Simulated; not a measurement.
# InBi: how the settings move a single-point run, part 2 of 2

How sensitive is a single-point run of InBi to its settings? A reference run comes first, then six runs with altered input. The cell is built on a prototype (zincblende) and needn't be the phase found in nature.

Reference level DFT, PBEsol, plane waves, PAW. Earlier steps stand in the parts before.

## 6. Variant: occupations.method cold, occupations.width 0.5

Input file input.yaml:

```yaml
crystal:
  lattice:
    - [0.0, 3.380778805, 3.380778805]
    - [3.380778805, 0.0, 3.380778805]
    - [3.380778805, 3.380778805, 0.0]
  atoms:
    - { symbol: In, position: [0.0, 0.0, 0.0] }
    - { symbol: Bi, position: [0.25, 0.25, 0.25] }
kpoints:
  mp_grid: { grid: [4, 4, 4] }
hamiltonian:
  xc: pbesol
scf:
  occupations: { method: cold, width: 0.5 }
  n_extra_bands: 4
output:
  forces: true
  stress: true
  eigenvalues: true
```

The run is started by

```sh
$ dft run input.yaml --threads 4 --pin off --max-ram 3686MiB --backend cpu --events-out ev --progress --plain --runs-dir out
```

The program printed, cut to the lines that bear on the results:

```text
Warning: RAYON_NUM_THREADS=4 ignored (pool sized by the plan → 4); use --threads N
scf.n_extra_bands = 4 over 14 filled bands (N_el = 28.0): the run solves 18 bands
[...]
Pseudopotentials: kind: paw
Pseudopotential: In, paw, valence charge 13, recommended cutoff 420 eV (normal), In.paw
Pseudopotential: Bi, paw, valence charge 15, recommended cutoff 420 eV (normal), Bi.paw
Functional definition: PBEsol
[...]
Crystal: 2 atoms, lattice volume = 77.282 Å³
Basis set: ecut = 420 eV, 1459 PW (Γ), exchange–correlation on 64×64×64 points (8 copies of the dense FFT grid, shifted against one another)
Bands: 18, of which v1, the nominal top of the filled ones, is band 14 counted from 1 (13 counted from 0)
Symmetry: 24 space group operations
Space group: F-43m (ITA 216), of the structure as read, at distance tolerance 4.3e-5 Å
k-points: 8 of 64 (time reversal used)
[...]
SCF converged after 7 iterations
Stability not checked: this state was not tested for a lower state beside it, because cold or Methfessel-Paxton smearing, or corrected tetrahedra, fill the levels in a way that the test cannot read (fill_not_monotonic; see scf.lower_state_search)
Free energy (F): -17767.129501 eV
[...]
E sigma→0 (E₀):  -17767.141904 eV
Entropy (-TS):   0.037209 eV (18.605 meV/atom)
Fermi energy:    6.624321 eV
[...]
--- Forces (eV/Å), atoms counted from 1 ---
  atom   1  In     0.00000000    -0.00000000    -0.00000000
  atom   2  Bi    -0.00000000     0.00000000     0.00000000
[...]
--- Stress (GPa, compression-positive) ---
       -0.223000       0.000000      -0.000000
        0.000000      -0.223000       0.000000
       -0.000000       0.000000      -0.223000
  P = ⅓ Tr σ = -0.2230 GPa (-2.230 kbar)
--- Band table (eV; the first three rows and the last of 8) ---
  k-point 0: bands = ["-15.5287", "-15.5287", "-15.5287", "-15.5013", "-15.5013", "-7.7285", "-7.7285", "-7.7285", "-7.6675", "-7.6675", "-4.6942", "4.9217", "6.8785", "6.8785", "6.8785", "9.6841", "9.6841", "9.6842"]
[...]
```

Run time: 2 s. Hardware: 4 threads of an x86-64 CPU, shared host; peak memory 0.38 GiB.

Changing the smearing moves the energy by +2.9 meV/atom (σ→0 values).

## 7. Changed: mixing.beta 0.05

Input file input.yaml:

```yaml
crystal:
  lattice:
    - [0.0, 3.380778805, 3.380778805]
    - [3.380778805, 0.0, 3.380778805]
    - [3.380778805, 3.380778805, 0.0]
  atoms:
    - { symbol: In, position: [0.0, 0.0, 0.0] }
    - { symbol: Bi, position: [0.25, 0.25, 0.25] }
kpoints:
  mp_grid: { grid: [4, 4, 4] }
hamiltonian:
  xc: pbesol
scf:
  occupations: { method: fermi_dirac, width: 0.02 }
  n_extra_bands: 4
  mixing: { beta: 0.05 }
  max_iter: 64
output:
  forces: true
  stress: true
  eigenvalues: true
```

The run is started by

```sh
$ dft run input.yaml --threads 4 --pin off --max-ram 3686MiB --backend cpu --events-out ev --progress --plain --runs-dir out
```

The program printed, cut to the lines that bear on the results:

```text
Warning: RAYON_NUM_THREADS=4 ignored (pool sized by the plan → 4); use --threads N
scf.n_extra_bands = 4 over 14 filled bands (N_el = 28.0): the run solves 18 bands
[...]
[... 4 set-up lines as earlier in the session ...]
[...]
Crystal: 2 atoms, lattice volume = 77.282 Å³
Basis set: ecut = 420 eV, 1459 PW (Γ), exchange–correlation on 64×64×64 points (8 copies of the dense FFT grid, shifted against one another)
Bands: 18, of which v1, the nominal top of the filled ones, is band 14 counted from 1 (13 counted from 0)
[... 2 set-up lines as earlier in the session ...]
k-points: 8 of 64 (time reversal used)
[...]
SCF iter   1: F=—  HF=-17767.150793 eV  |F-HF|=—  |Δ(HF+E_count)|=         —  Δρ=2.33e-3  dr2=4.57e-3  ethr=1.77e-3  ⟨swp⟩=6.2  Hψ=740  notcnv=0
[...]
SCF iter  10: F=-17767.148511 eV  HF=-17767.148511 eV  |F-HF|=6.79e-8  |Δ(HF+E_count)|=   6.48e-8  Δρ=8.16e-6  dr2=2.02e-8  ethr=3.57e-10  ⟨swp⟩=4.0  Hψ=669  notcnv=0
[...]
SCF converged after 10 iterations
Free energy (F): -17767.148511 eV
[...]
E sigma→0 (E₀):  -17767.147645 eV
Entropy (-TS):   -0.001733 eV (-0.867 meV/atom)
Fermi energy:    6.648084 eV
[...]
--- Forces (eV/Å), atoms counted from 1 ---
  atom   1  In     0.00000000     0.00000000    -0.00000000
  atom   2  Bi    -0.00000000    -0.00000000     0.00000000
[...]
--- Stress (GPa, compression-positive) ---
       -0.159515       0.000000       0.000000
        0.000000      -0.159515       0.000000
        0.000000       0.000000      -0.159515
  P = ⅓ Tr σ = -0.1595 GPa (-1.595 kbar)
--- Band table (eV; the first three rows and the last of 8) ---
  k-point 0: bands = ["-15.5249", "-15.5249", "-15.5249", "-15.4975", "-15.4975", "-7.7280", "-7.7280", "-7.7280", "-7.6671", "-7.6671", "-4.6925", "4.9223", "6.8799", "6.8799", "6.8799", "9.6845", "9.6845", "9.6845"]
[...]
```

Wall time 2.7 s (4 threads of an x86-64 CPU, shared host); peak memory 0.38 GiB.

With the changed mixing the energy agrees within 0.5 meV/atom.

## 8. Changing settings: ecutwfc 300

Input file input.yaml:

```yaml
crystal:
  lattice:
    - [0.0, 3.380778805, 3.380778805]
    - [3.380778805, 0.0, 3.380778805]
    - [3.380778805, 3.380778805, 0.0]
  atoms:
    - { symbol: In, position: [0.0, 0.0, 0.0] }
    - { symbol: Bi, position: [0.25, 0.25, 0.25] }
kpoints:
  mp_grid: { grid: [4, 4, 4] }
hamiltonian:
  xc: pbesol
scf:
  occupations: { method: fermi_dirac, width: 0.02 }
  n_extra_bands: 4
output:
  forces: true
  stress: true
  eigenvalues: true
basis:
  ecutwfc: 300
```

The run is started by

```sh
$ dft run input.yaml --threads 4 --pin off --max-ram 3686MiB --backend cpu --events-out ev --progress --plain --runs-dir out
```

The program printed, cut to the lines that bear on the results:

```text
Warning: basis.ecutwfc = 300 eV is below the records' recommended 420 eV, and the density's cutoff is lower with it unless basis.ecutrho_ratio is high enough to keep the records' density cutoff: compare with a run at a higher cutoff
Warning: RAYON_NUM_THREADS=4 ignored (pool sized by the plan → 4); use --threads N
scf.n_extra_bands = 4 over 14 filled bands (N_el = 28.0): the run solves 18 bands
[...]
[... 4 set-up lines as earlier in the session ...]
[...]
Crystal: 2 atoms, lattice volume = 77.282 Å³
Basis set: ecut = 300 eV, 941 PW (Γ), exchange–correlation on 60×60×60 points (8 copies of the dense FFT grid, shifted against one another)
Bands: 18, of which v1, the nominal top of the filled ones, is band 14 counted from 1 (13 counted from 0)
[... 2 set-up lines as earlier in the session ...]
k-points: 8 of 64 (time reversal used)
[...]
SCF iter   1: F=—  HF=-17766.984699 eV  |F-HF|=—  |Δ(HF+E_count)|=         —  Δρ=4.64e-3  dr2=1.04e-2  ethr=1.77e-3  ⟨swp⟩=5.9  Hψ=679  notcnv=0
[...]
SCF iter   7: F=-17766.980909 eV  HF=-17766.980909 eV  |F-HF|=7.82e-10  |Δ(HF+E_count)|=   1.29e-8  Δρ=1.98e-6  dr2=3.21e-9  ethr=3.57e-10  ⟨swp⟩=5.9  Hψ=635  notcnv=0
[...]
SCF converged after 7 iterations
Free energy (F): -17766.980909 eV
[...]
E sigma→0 (E₀):  -17766.980042 eV
Entropy (-TS):   -0.001733 eV (-0.867 meV/atom)
Fermi energy:    6.650165 eV
[...]
--- Forces (eV/Å), atoms counted from 1 ---
  atom   1  In     0.00000000     0.00000000    -0.00000000
  atom   2  Bi    -0.00000000     0.00000000     0.00000000
[...]
--- Stress (GPa, compression-positive) ---
       -0.122407      -0.000000       0.000000
       -0.000000      -0.122407       0.000000
       -0.000000       0.000000      -0.122407
  P = ⅓ Tr σ = -0.1224 GPa (-1.224 kbar)
--- Band table (eV; the first three rows and the last of 8) ---
  k-point 0: bands = ["-15.5584", "-15.5584", "-15.5584", "-15.5319", "-15.5319", "-7.7596", "-7.7596", "-7.7596", "-7.6999", "-7.6999", "-4.6956", "4.9208", "6.8840", "6.8840", "6.8840", "9.6898", "9.6898", "9.6898"]
[...]
```

Wall time 2.1 s (4 threads of an x86-64 CPU, shared host); peak memory 0.35 GiB.

Changing the cutoff moves the energy by +83.8 meV/atom. The lower cutoff gives the higher energy: the smaller basis describes the state less well. The log warns that the cutoff is under what these potentials recommend, so the shift is basis error.

## 9. Comparison

The summary covers parts 1 to 2.

```tsv
run	ending	energy change	pressure (GPa)	gap (eV)	force (eV/Å)	cycles	time
reference	converged	0	-0.2	0.00	0.00	6	4.2 s
1: occupations.width 0.5	converged	+14.9 meV/atom (σ→0)	1.0	0.00	0.00	8	3.1 s
2: preconditioner resta	converged	0.0 meV/atom	-0.2	0.00	0.00	6	2.4 s
3: ecutwfc 200	converged	+8.52 eV/atom	-3.8	0.00	0.00	7	1.9 s
4: occupations.method cold, occupations.width 0.5	converged	+2.9 meV/atom (σ→0)	-0.2	0.00	0.00	7	2 s
5: mixing.beta 0.05	converged	0.0 meV/atom	-0.2	0.00	0.00	10	2.7 s
6: ecutwfc 300	converged	+83.8 meV/atom	-0.1	0.00	0.00	7	2.1 s
```

Times don't compare one to one where runs were asked for different outputs or read a saved state (see the inputs); cycles may leave out searches for a lower state.

Residual by cycle in the longest SCF loop of each run; runs are numbered as in the table. The quantity is the density residual dr2, in eV.

```tsv
cycle	reference	run 1	run 2	run 3	run 4	run 5	run 6
1	0.00457	0.0173	0.00457	1.72	0.00474	0.00457	0.0104
2	0.00167	0.00871	0.00104	0.891	0.00194	0.00486	0.00608
3	2.1e-4	8.8e-4	9.7e-5	0.00446	2.8e-4	0.00527	1.9e-4
4	1.4e-5	4.0e-4	2.5e-5	4.2e-4	1.3e-4	0.00163	1.9e-5
5	1.3e-6	3.7e-5	5.6e-7	2.5e-5	3.0e-5	2.1e-4	3.3e-6
6	6.5e-8	1.2e-6	3.4e-8	4.7e-7	1.5e-6	3.2e-5	2.5e-7
7	-	1.9e-7	-	7.0e-9	3.0e-8	3.5e-5	3.2e-9
8	-	1.2e-8	-	-	-	2.8e-5	-
9	-	-	-	-	-	8.3e-7	-
10	-	-	-	-	-	2.0e-8	-
```

Runs 3 and 6 ran under the cutoff that the potentials recommend, as the log warns, so basis error is mixed into their values, and swamps them where the cutoff is far short.
